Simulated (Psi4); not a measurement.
# CH4ClGeO (SMILES [CH3][Ge]([OH])[Cl]) at UMP3/6-31G(d) (spherical functions)

What is the vertical ionisation energy of CH4ClGeO at UMP3/6-31G* (spherical functions)? 

Program for the calculation: Psi4 1.11.

## (1) The molecule

CH4ClGeO has 8 atoms, charge 0, and is taken as a doublet. SMILES: `[CH3][Ge]([OH])[Cl]`. The coordinates come from a PBE0-D4/def2-TZVP relaxation. This is one conformer, not always the lowest.

Bond lengths: C1–Ge2 1.958 Å, Ge2–O3 1.780 Å, Ge2–Cl4 2.184 Å, C1–H5 1.090 Å, C1–H6 1.092 Å, C1–H7 1.089 Å, O3–H8 0.961 Å. Angles: C1–Ge2–O3 104.8°, C1–Ge2–Cl4 109.0°, O3–Ge2–Cl4 106.9°, Ge2–C1–H5 109.2°, Ge2–C1–H6 107.2°, Ge2–C1–H7 109.9°, Ge2–O3–H8 113.2°, H5–C1–H6 110.0°, H5–C1–H7 110.2°, H6–C1–H7 110.2°.

## (2) A single-point energy at UMP3/6-31G(d) (spherical functions)

ch4clgeo.xyz

```xyz
8
CH4ClGeO
C      0.070000     1.235100    -0.045900
Ge    -0.661500    -0.553500     0.272700
O      0.714600    -1.504600     0.880000
Cl    -1.247100    -1.432100    -1.639400
H      0.419500     1.652400     0.898100
H      0.906900     1.122600    -0.737600
H     -0.694800     1.876200    -0.480900
H      0.584600    -2.453200     0.797100
```

job.py

```python
import psi4

psi4.set_memory('2200 MB')
psi4.set_num_threads(1)
psi4.core.set_output_file('psi4.out', False)

with open('ch4clgeo.xyz') as f:
    atoms = ''.join(f.readlines()[2:])
m = psi4.geometry('0 2\n' + atoms + 'symmetry c1')

options = {'basis': '6-31G*', 'reference': 'uhf', 'puream': True, 'e_convergence': 1e-09, 'd_convergence': 1e-08, 'scf_type': 'pk', 'num_frozen_docc': 16, 'maxiter': 100, 'mp_type': 'conv'}
psi4.set_options(options)

result, w = psi4.energy('mp3', return_wfn=True)
print(f'total energy {result:.8f} hartree = {result * 27.211386:.5f} eV')
for k, v in sorted(psi4.core.scalar_variables().items()):
    print(f'{k:45s} {v:18.10f}')
```

Started as:

```sh
$ python job.py
```

psi4.out:

```text
[...]
  Running in c1 symmetry.
[...]
  Nuclear repulsion =  363.285753670846702
[...]
  Multiplicity = 2
[...]
  Nalpha       = 34
  Nbeta        = 33
[...]
    Number of basis functions: 86
[...]
   @UHF iter   1: -2648.61759885210904   -3.66750e+00   2.68632e-02 DIIS/ADIIS
[...]
   @UHF iter  16: -2649.65852343019014   -5.00222e-12   6.68369e-09 DIIS
[...]
   @S^2 Observed:                7.570689008E-01
[...]
    Orbital Energies [Eh]
    ---------------------
    Alpha Occupied:
       1A   -405.293434     2A   -104.798714     3A    -52.226682
       4A    -46.317895     5A    -46.316375     6A    -46.315392
       7A    -20.570944     8A    -11.241005     9A    -10.538723
      10A     -8.008138    11A     -8.004326    12A     -8.004004
      13A     -7.257163    14A     -5.233346    15A     -5.229788
      16A     -5.226823    17A     -1.687623    18A     -1.684064
      19A     -1.681042    20A     -1.679169    21A     -1.678051
      22A     -1.330145    23A     -1.079361    24A     -0.970404
      25A     -0.728760    26A     -0.634882    27A     -0.589947
      28A     -0.581445    29A     -0.543173    30A     -0.525176
      31A     -0.491829    32A     -0.460106    33A     -0.449574
      34A     -0.343394
[...]
  @UHF Final Energy: -2649.65852343019014
   => Energetics <=
    Nuclear Repulsion Energy =            363.2857536708467023
    One-Electron Energy =               -4411.0396218938049060
    Two-Electron Energy =                1398.0953447927684010
    Total Energy =                      -2649.6585234301901437
  UHF NO Occupations:
  HONO-2 :   32  A 1.9991800
  HONO-1 :   33  A 1.9979533
  HONO-0 :   34  A 1.0000000
  LUNO+0 :   35  A 0.0020467
  LUNO+1 :   36  A 0.0008200
[...]
 Multipole Moments:
 ------------------------------------------------------------------------------------
     Multipole            Electronic (a.u.)      Nuclear  (a.u.)        Total (a.u.)
 ------------------------------------------------------------------------------------
 L = 1.  Multiply by 2.5417464519 to convert [e a0] to [Debye]
 Dipole X            :         -4.9472846            4.8220521           -0.1252326
 Dipole Y            :         -3.6017000            4.0071201            0.4054201
 Dipole Z            :          2.2801004           -1.6786892            0.6014112
 Magnitude           :                                                    0.7360327
[...]
	SCS-MP2 Total Energy (a.u.)        : -2650.29857952386465
	SOS-MP2 Total Energy (a.u.)        : -2650.28259868849545
[...]
	SOS-PI-MP2 Total Energy (a.u.)     : -2650.33060447759590
[...]
	MP2 Total Energy (a.u.)            : -2650.33054119460348
[...]
	SCS-MP3 Total Energy (a.u.)        : -2650.30035513521216
[...]
	MP3 Total Energy (a.u.)            : -2650.33764363999398
[...]
```

Wall time 7.8 s (1 thread of AMD EPYC 9R45 (Zen 5), shared host); peak memory 0.49 GiB.

## (3) The singlet cation, same level

ch4clgeo_ase.py

```python
import numpy as np
from ase.calculators.psi4 import Psi4
from ase import Atoms

a = Atoms(['C', 'Ge', 'O', 'Cl', 'H', 'H', 'H', 'H'], positions=[
    [0.070000, 1.235100, -0.045900],
    [-0.661500, -0.553500, 0.272700],
    [0.714600, -1.504600, 0.880000],
    [-1.247100, -1.432100, -1.639400],
    [0.419500, 1.652400, 0.898100],
    [0.906900, 1.122600, -0.737600],
    [-0.694800, 1.876200, -0.480900],
    [0.584600, -2.453200, 0.797100],
])
calc = Psi4(atoms=a, method='mp3', basis='6-31G*', memory='2200MB', num_threads=1, charge=1, multiplicity=1, label='psi4-calc')
calc.psi4.set_options({'puream': True, 'e_convergence': 1e-09, 'd_convergence': 1e-08, 'scf_type': 'pk', 'num_frozen_docc': 16, 'mp_type': 'conv'})
a.calc = calc

print(f'energy: {a.get_potential_energy():.6f} eV')
```

Started as:

```sh
$ python ch4clgeo_ase.py
```

psi4-calc.dat:

```text
[...]
  Running in c1 symmetry.
[...]
  Nuclear repulsion =  363.285753670846702
[...]
  Multiplicity = 1
[...]
  Nalpha       = 33
  Nbeta        = 33
[...]
    Number of basis functions: 86
[...]
   @RHF iter   1: -2648.42696650771450   -3.47687e+00   2.63469e-02 DIIS/ADIIS
[...]
   @RHF iter  14: -2649.34938170097894   -1.63709e-11   7.54241e-09 DIIS
[...]
    Orbital Energies [Eh]
    ---------------------
    Doubly Occupied:
       1A   -405.578737     2A   -105.031537     3A    -52.510696
       4A    -46.602441     5A    -46.600312     6A    -46.599424
       7A    -20.811588     8A    -11.469975     9A    -10.769004
      10A     -8.237007    11A     -8.234083    12A     -8.233783
      13A     -7.538127    14A     -5.515303    15A     -5.510093
      16A     -5.507911    17A     -1.968814    18A     -1.967125
      19A     -1.964234    20A     -1.959958    21A     -1.957766
      22A     -1.552731    23A     -1.293283    24A     -1.179425
      25A     -0.946886    26A     -0.846570    27A     -0.798229
      28A     -0.791431    29A     -0.745214    30A     -0.735819
      31A     -0.689642    32A     -0.667350    33A     -0.658606
[...]
  @RHF Final Energy: -2649.34938170097894
   => Energetics <=
    Nuclear Repulsion Energy =            363.2857536708467023
    One-Electron Energy =               -4394.3240644883235291
    Two-Electron Energy =                1381.6889291164984570
    Total Energy =                      -2649.3493817009784834
[...]
 Multipole Moments:
 ------------------------------------------------------------------------------------
     Multipole            Electronic (a.u.)      Nuclear  (a.u.)        Total (a.u.)
 ------------------------------------------------------------------------------------
 L = 1.  Multiply by 2.5417464519 to convert [e a0] to [Debye]
 Dipole X            :         -5.1786501            4.8220521           -0.3565980
 Dipole Y            :         -3.2446939            4.0071201            0.7624263
 Dipole Z            :          2.6516343           -1.6786892            0.9729451
 Magnitude           :                                                    1.2864984
[...]
	SCS-MP2 Total Energy (a.u.)        : -2650.00346497431929
	SOS-MP2 Total Energy (a.u.)        : -2649.98804727092875
[...]
	SOS-PI-MP2 Total Energy (a.u.)     : -2650.03717539169429
[...]
	MP2 Total Energy (a.u.)            : -2650.03430038109991
[...]
	SCS-MP3 Total Energy (a.u.)        : -2650.00416477679846
[...]
	MP3 Total Energy (a.u.)            : -2650.03709959101616
[...]
```

Standard output:

```text
energy: -72111.182496 eV
```

Run time: 5.1 s. Hardware: 1 thread of AMD EPYC 9R45 (Zen 5), shared host; peak memory 0.5 GiB.

## (4) Outcome

Level: UMP3/6-31G* (spherical functions), 16 core orbitals frozen.

| quantity | value |
| --- | --- |
| doublet CH4ClGeO: total energy | -2650.33764 Eh |
| doublet CH4ClGeO: HOMO energy (Hartree–Fock orbitals) (highest over α and β) | -9.34 eV |
| doublet CH4ClGeO: LUMO energy (Hartree–Fock orbitals) (lowest over α and β) | 0.68 eV |
| doublet CH4ClGeO: correlation energy (16 core orbitals frozen) | -679.1 mEh |
| doublet CH4ClGeO: ⟨S²⟩ of the reference determinant | 0.757 |
| singlet cation: total energy | -2650.03710 Eh |
| singlet cation: HOMO energy (Hartree–Fock orbitals) | -17.92 eV |
| singlet cation: LUMO energy (Hartree–Fock orbitals) | -7.40 eV |
| singlet cation: HOMO–LUMO gap (Hartree–Fock orbitals) | 10.52 eV |
| singlet cation: correlation energy (16 core orbitals frozen) | -687.7 mEh |
| vertical ionisation energy (to the singlet cation) | 8.178 eV |

What this shows: Removing an electron at fixed nuclei costs 8.18 eV (189 kcal/mol).
